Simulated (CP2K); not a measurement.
# CH2BNO (SMILES BOC#N) at PM3

Aim: the energy difference between two shapes of CH2BNO at PM3, from 2 runs. 

Program for the calculation: CP2K 2026.2.

### Step 1. The molecule

The species is CH2BNO (6 atoms), meant as a singlet with charge 0. SMILES: `BOC#N`. The coordinates come from a GFN2-xTB relaxation.

Bond lengths: B1–O2 1.340 Å, O2–C3 1.266 Å, C3–N4 1.144 Å, B1–H5 1.175 Å, B1–H6 1.169 Å. Angles: B1–O2–C3 131.1°, O2–C3–N4 176.1°, O2–B1–H5 121.7°, O2–B1–H6 114.8°, H5–B1–H6 123.5°.

### Step 2. Energy and forces at PM3

File mol.inp:

```
&GLOBAL
  PROJECT mol
  RUN_TYPE ENERGY_FORCE
  PRINT_LEVEL MEDIUM
&END GLOBAL

&FORCE_EVAL
  METHOD QUICKSTEP
  &DFT
    CHARGE 0
    MULTIPLICITY 1
    &QS
      METHOD PM3
      EPS_DEFAULT 1.0E-10
      &SE
        &COULOMB
          CUTOFF [angstrom] 50
          RC_RANGE [angstrom] 0
        &END COULOMB
        &EXCHANGE
          CUTOFF [angstrom] 50
          RC_RANGE [angstrom] 0
        &END EXCHANGE
      &END SE
    &END QS
    &POISSON
      PERIODIC NONE
      POISSON_SOLVER ANALYTIC
    &END POISSON
    &SCF
      SCF_GUESS ATOMIC
      EPS_SCF 1.0E-07
      MAX_SCF 150
      ADDED_MOS 4
      &DIAGONALIZATION
        ALGORITHM STANDARD
      &END DIAGONALIZATION
      &MIXING
        METHOD DIRECT_P_MIXING
        ALPHA 0.4
      &END MIXING
    &END SCF
    &PRINT
      &MOMENTS
        PERIODIC F
        REFERENCE COM
        MAX_MOMENT 1
      &END MOMENTS
      &MO ON
        ENERGIES T
        OCCUPATION_NUMBERS T
        NDIGITS 6
        &EACH
          QS_SCF 0
        &END EACH
        ADD_LAST NUMERIC
      &END MO
      &HIRSHFELD OFF
      &END HIRSHFELD
    &END PRINT
  &END DFT
  &SUBSYS
    &CELL
      ABC [angstrom] 10.4 11.9 9.8
      PERIODIC NONE
    &END CELL
    &COORD
      SCALED T
      B    0.42601058   0.57630798   0.51551939
      O    0.51072404   0.51707941   0.58936429
      C    0.56293942   0.42266008   0.56761224
      N    0.61343462   0.33792227   0.55502041
      H    0.38656538   0.54309202   0.41063571
      H    0.39527404   0.66207773   0.56379082
    &END COORD
  &END SUBSYS
  &PRINT
    &FORCES ON
    &END FORCES
  &END PRINT
&END FORCE_EVAL
```

Started as:

```
$ OMP_NUM_THREADS=1 cp2k.psmp -i mol.inp -o mol.out
```

Log:

```text
CP2K| version string:                                       CP2K version 2026.2
[...]
 GLOBAL| Method name                                                        CP2K
[...]
 GLOBAL| Run type                                                   ENERGY_FORCE
[...]
                             - Atoms:                                          6
[...]
                             - Spherical basis functions:                     18
[...]
 Number of electrons:                                                         20
[...]
     1 P_Mix/Diag. 0.40E+00    0.0     0.92494861       -19.3002088889 -1.93E+01
[...]
    20 DIIS/Diag.  0.57E-07    0.0     0.00000009       -24.3197708685 -2.74E-13
  *** SCF run converged in    20 steps ***
  Core-core repulsion energy [eV]:                           1039.26943759040751
  Core Hamiltonian energy [eV]:                             -1052.90183876223341
  Two-electron integral energy [eV]:                        -1296.28443847015683
  Electronic energy [eV]:                                   -1701.04405799731194
  Total energy [eV]:                                         -661.77462040690432
  Atomic reference energy [eV]:                               661.73895229611981
  Heat of formation [kcal/mol]:                                -0.82252623998884
[...]
 SE_DIPOLE| Moment [Debye]          1.92827889      -2.69598341       0.49902660
 SE_DIPOLE| Derivative [a.u.]       0.00000000       0.00000000       0.00000000
 ENERGY| Total FORCE_EVAL ( QS ) energy [hartree]            -24.319770868524092
 FORCES| Atomic forces [hartree/bohr]
 FORCES|   Atom     x               y               z               |f|
 FORCES|      1 -7.61549176E-03 -1.30004475E-02 -2.43754297E-02   2.86560451E-02
 FORCES|      2 -3.06250474E-03  6.28577650E-02  5.49940537E-02   8.35752565E-02
 FORCES|      3 -9.20367690E-03 -1.06965342E-02 -2.46472483E-02   2.84008867E-02
 FORCES|      4  2.70219881E-02 -4.85396937E-02 -3.49046073E-03   5.56639293E-02
 FORCES|      5 -5.20482949E-03  1.34220317E-03 -7.05285500E-03   8.86761089E-03
 FORCES|      6 -1.93548520E-03  8.03670728E-03  4.57194003E-03   9.44655506E-03
 FORCES| Sum     0.00000000E+00  3.33066907E-16 -2.91433544E-16
 FORCES| Total atomic force                                       4.42568724E-16
[...]
```

Run time: 0.26 s. Hardware: 1 thread of Arm Neoverse V1, shared host.

### Step 3. The distorted shape at the same level

File calc.inp:

```
&GLOBAL
    PROJECT_NAME calc
    RUN_TYPE ENERGY_FORCE
    PRINT_LEVEL MEDIUM
&END GLOBAL
&FORCE_EVAL
    METHOD QS
    &DFT
        CHARGE 0
        MULTIPLICITY 1
        # Quickstep
        &QS
            METHOD PM3
            EPS_DEFAULT 1.0E-10
            &SE
                &COULOMB
                    CUTOFF [angstrom] 50
                    RC_RANGE [angstrom] 0
                &END COULOMB
                &EXCHANGE
                    CUTOFF [angstrom] 50
                    RC_RANGE [angstrom] 0
                &END EXCHANGE
            &END SE
        &END QS
        &POISSON
            PERIODIC NONE
            POISSON_SOLVER ANALYTIC
        &END POISSON
        &SCF
            SCF_GUESS ATOMIC
            EPS_SCF 1.0E-07
            MAX_SCF 150
            ADDED_MOS 4
            &DIAGONALIZATION
                ALGORITHM STANDARD
            &END DIAGONALIZATION
            &MIXING
                METHOD DIRECT_P_MIXING
                ALPHA 0.4
            &END MIXING
        &END SCF
        &PRINT
            &MOMENTS
                PERIODIC F
                REFERENCE COM
                MAX_MOMENT 1
            &END MOMENTS
            &MO ON
                ENERGIES T
                OCCUPATION_NUMBERS T
                NDIGITS 6
                &EACH
                    QS_SCF 0
                &END EACH
                ADD_LAST NUMERIC
            &END MO
            &HIRSHFELD OFF
            &END HIRSHFELD
        &END PRINT
    &END DFT
    &SUBSYS
        # box in angstrom
        &CELL
            ABC [angstrom] 10.4 11.9 9.8
            PERIODIC NONE
        &END CELL
        &COORD
            SCALED T
            B    0.42728788   0.57449508   0.51303071
            O    0.50779596   0.51694256   0.59087194
            C    0.56651538   0.42108592   0.56575173
            N    0.61369471   0.33692971   0.55207357
            H    0.38630529   0.54209668   0.40912806
            H    0.39382202   0.66307029   0.55940102
        &END COORD
    &END SUBSYS
    &PRINT
        &FORCES ON
        &END FORCES
    &END PRINT
&END FORCE_EVAL
```

Started as:

```
$ OMP_NUM_THREADS=1 cp2k.psmp -i calc.inp -o calc.out
```

Log:

```text
CP2K| version string:                                       CP2K version 2026.2
[...]
 GLOBAL| Method name                                                        CP2K
[...]
 GLOBAL| Run type                                                   ENERGY_FORCE
[...]
                             - Atoms:                                          6
[...]
                             - Spherical basis functions:                     18
[...]
 Number of electrons:                                                         20
[...]
     1 P_Mix/Diag. 0.40E+00    0.0     0.93455548       -19.3135216877 -1.93E+01
[...]
    25 DIIS/Diag.  0.46E-07    0.0     0.00000007       -24.3203262375 -1.78E-14
  *** SCF run converged in    25 steps ***
  Core-core repulsion energy [eV]:                           1033.77358708628162
  Core Hamiltonian energy [eV]:                             -1051.74938942308631
  Two-electron integral energy [eV]:                        -1287.62786085652510
  Electronic energy [eV]:                                   -1695.56331985134875
  Total energy [eV]:                                         -661.78973276506736
  Atomic reference energy [eV]:                               661.73895229611981
  Heat of formation [kcal/mol]:                                -1.17102552587003
[...]
 SE_DIPOLE| Moment [Debye]          1.64831790      -2.43364540       0.49291799
 SE_DIPOLE| Derivative [a.u.]       0.00000000       0.00000000       0.00000000
 ENERGY| Total FORCE_EVAL ( QS ) energy [hartree]            -24.320326237491841
 FORCES| Atomic forces [hartree/bohr]
 FORCES|   Atom     x               y               z               |f|
 FORCES|      1 -1.63108987E-02  4.29978871E-03 -2.10834985E-02   2.70008798E-02
 FORCES|      2  2.79846589E-02  8.67871202E-03  4.94596547E-02   5.74866821E-02
 FORCES|      3 -6.00026576E-02  8.43622345E-02 -7.32421828E-03   1.03783186E-01
 FORCES|      4  5.02628892E-02 -9.22981961E-02 -1.05290992E-02   1.05622805E-01
 FORCES|      5 -4.18092752E-03 -1.99767227E-04 -1.02275468E-02   1.10509174E-02
 FORCES|      6  2.24693573E-03 -4.84277189E-03 -2.95291937E-04   5.34680812E-03
 FORCES| Sum     1.11022302E-16 -5.41233725E-16 -6.93889390E-17
 FORCES| Total atomic force                                       5.56843534E-16
[...]
```

Run time: 0.28 s. Hardware: 1 thread of Arm Neoverse V1, shared host.

### Step 4. Summary of results

At PM3:

| quantity | value |
| --- | --- |
| first shape: total energy | -24.31977 Eh |
| first shape: dipole moment | 3.35 D |
| first shape: HOMO energy | -11.78 eV |
| first shape: LUMO energy | -0.08 eV |
| first shape: HOMO–LUMO gap | 11.70 eV |
| first shape: heat of formation at this unrelaxed shape | -0.8 kcal/mol |
| first shape: largest force on an atom | 4.298 eV/Å |
| distorted shape: total energy | -24.32033 Eh |
| distorted shape: dipole moment | 2.98 D |
| distorted shape: HOMO energy | -11.86 eV |
| distorted shape: LUMO energy | 0.02 eV |
| distorted shape: HOMO–LUMO gap | 11.88 eV |
| distorted shape: heat of formation at this unrelaxed shape | -1.2 kcal/mol |
| distorted shape: largest force on an atom | 5.431 eV/Å |
| energy change with the atoms displaced | -0.015 eV |

In words: With the atoms displaced the energy falls by 0.02 eV (0.3 kcal/mol). The first shape isn't relaxed at this level, so the change isn't measured from a minimum. The largest force (first shape) is 4.30 eV/Å: the shape isn't a stationary point for this species at this level.
